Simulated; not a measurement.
Write a Python script for the program through its Python package that makes energies of removing a hydrogen of CH6BBrSi, SMILES B[SiH2]CBr. Settings (for the species named): CAM-B3LYP, 6-31G* basis, multiplicity 1.

```yaml
atoms:
  - { symbol: B, position_ang: [-0.2485, 1.7230, 0.3655] }
  - { symbol: Si, position_ang: [-0.3200, -0.1560, 0.6186] }
  - { symbol: C, position_ang: [0.4480, -0.9899, -0.8597] }
  - { symbol: Br, position_ang: [0.5342, -2.8957, -0.5856] }
  - { symbol: H, position_ang: [-0.8397, 2.2315, -0.6000] }
  - { symbol: H, position_ang: [0.2661, 2.4803, 1.1219] }
  - { symbol: H, position_ang: [0.4578, -0.4830, 1.8453] }
  - { symbol: H, position_ang: [-1.6678, -0.5967, 0.7451] }
  - { symbol: H, position_ang: [-0.0785, -0.7224, -1.7256] }
  - { symbol: H, position_ang: [1.5317, -0.6423, -0.9225] }
```

The script, `ch6bbrsi_bde.py`:
```python
"""Cost of removing each kind of hydrogen from CH6BBrSi, fragments frozen."""

import dft as az


def energy_of(molecule, charge=0, unpaired=0):
    calc = molecule.calculation().basis(gaussian="6-31G*").functional("CAM-B3LYP")
    if charge:
        calc = calc.charge(charge)
    if unpaired:
        calc = calc.spin("collinear", total=unpaired)
    report = calc.run().report
    if report["published_state_doubts"]:
        print("  doubts:", report["published_state_doubts"])
    return report["free_energy_ev"]

def without(molecule, index):
    rest = az.Crystal.molecule()
    for i, site in enumerate(molecule.cartesian_sites):
        if i != index:
            rest = rest.atom(site.symbol, site.position_ang)
    return rest

geometry_ang = [
    ("B", (-0.2485, 1.723, 0.3655)),
    ("Si", (-0.32, -0.156, 0.6186)),
    ("C", (0.448, -0.9899, -0.8597)),
    ("Br", (0.5342, -2.8957, -0.5856)),
    ("H", (-0.8397, 2.2315, -0.6)),
    ("H", (0.2661, 2.4803, 1.1219)),
    ("H", (0.4578, -0.483, 1.8453)),
    ("H", (-1.6678, -0.5967, 0.7451)),
    ("H", (-0.0785, -0.7224, -1.7256)),
    ("H", (1.5317, -0.6423, -0.9225)),
]
ch6bbrsi = az.Crystal.molecule()
for symbol, xyz in geometry_ang:
    ch6bbrsi = ch6bbrsi.atom(symbol, xyz)

whole = energy_of(ch6bbrsi, 0)
hydrogen = energy_of(az.Crystal.molecule().atom("H", (0, 0, 0)), 0, 1)
print(f"E(molecule) = {whole:.5f} eV, E(H) = {hydrogen:.5f} eV")
for index in [5, 7, 9]:
    radical = energy_of(without(ch6bbrsi, index), 0, 1)
    print(f"H{index}: homolysis {96.485332 * (radical + hydrogen - whole):.1f} kJ/mol")
```

`python ch6bbrsi_bde.py` gives:
```text
E(molecule) = -79727.10783 eV, E(H) = -13.51936 eV
H5: homolysis 455.1 kJ/mol
H7: homolysis 369.5 kJ/mol
H9: homolysis 446.6 kJ/mol
```

What to keep in mind:
- Total energies depend on the basis set; only differences at equal settings carry meaning.
- The geometry is a force-field or estimated start, not a minimum of this method, and the basis set is short of its limit. All parts are taken at fixed geometry, without zero-point energy.
- The spin-orbit lowering of heavy atoms is left out.
- Timing: 26 s on 1 thread of Arm Neoverse V2, with other jobs on the host, peak memory 0.39 GiB.
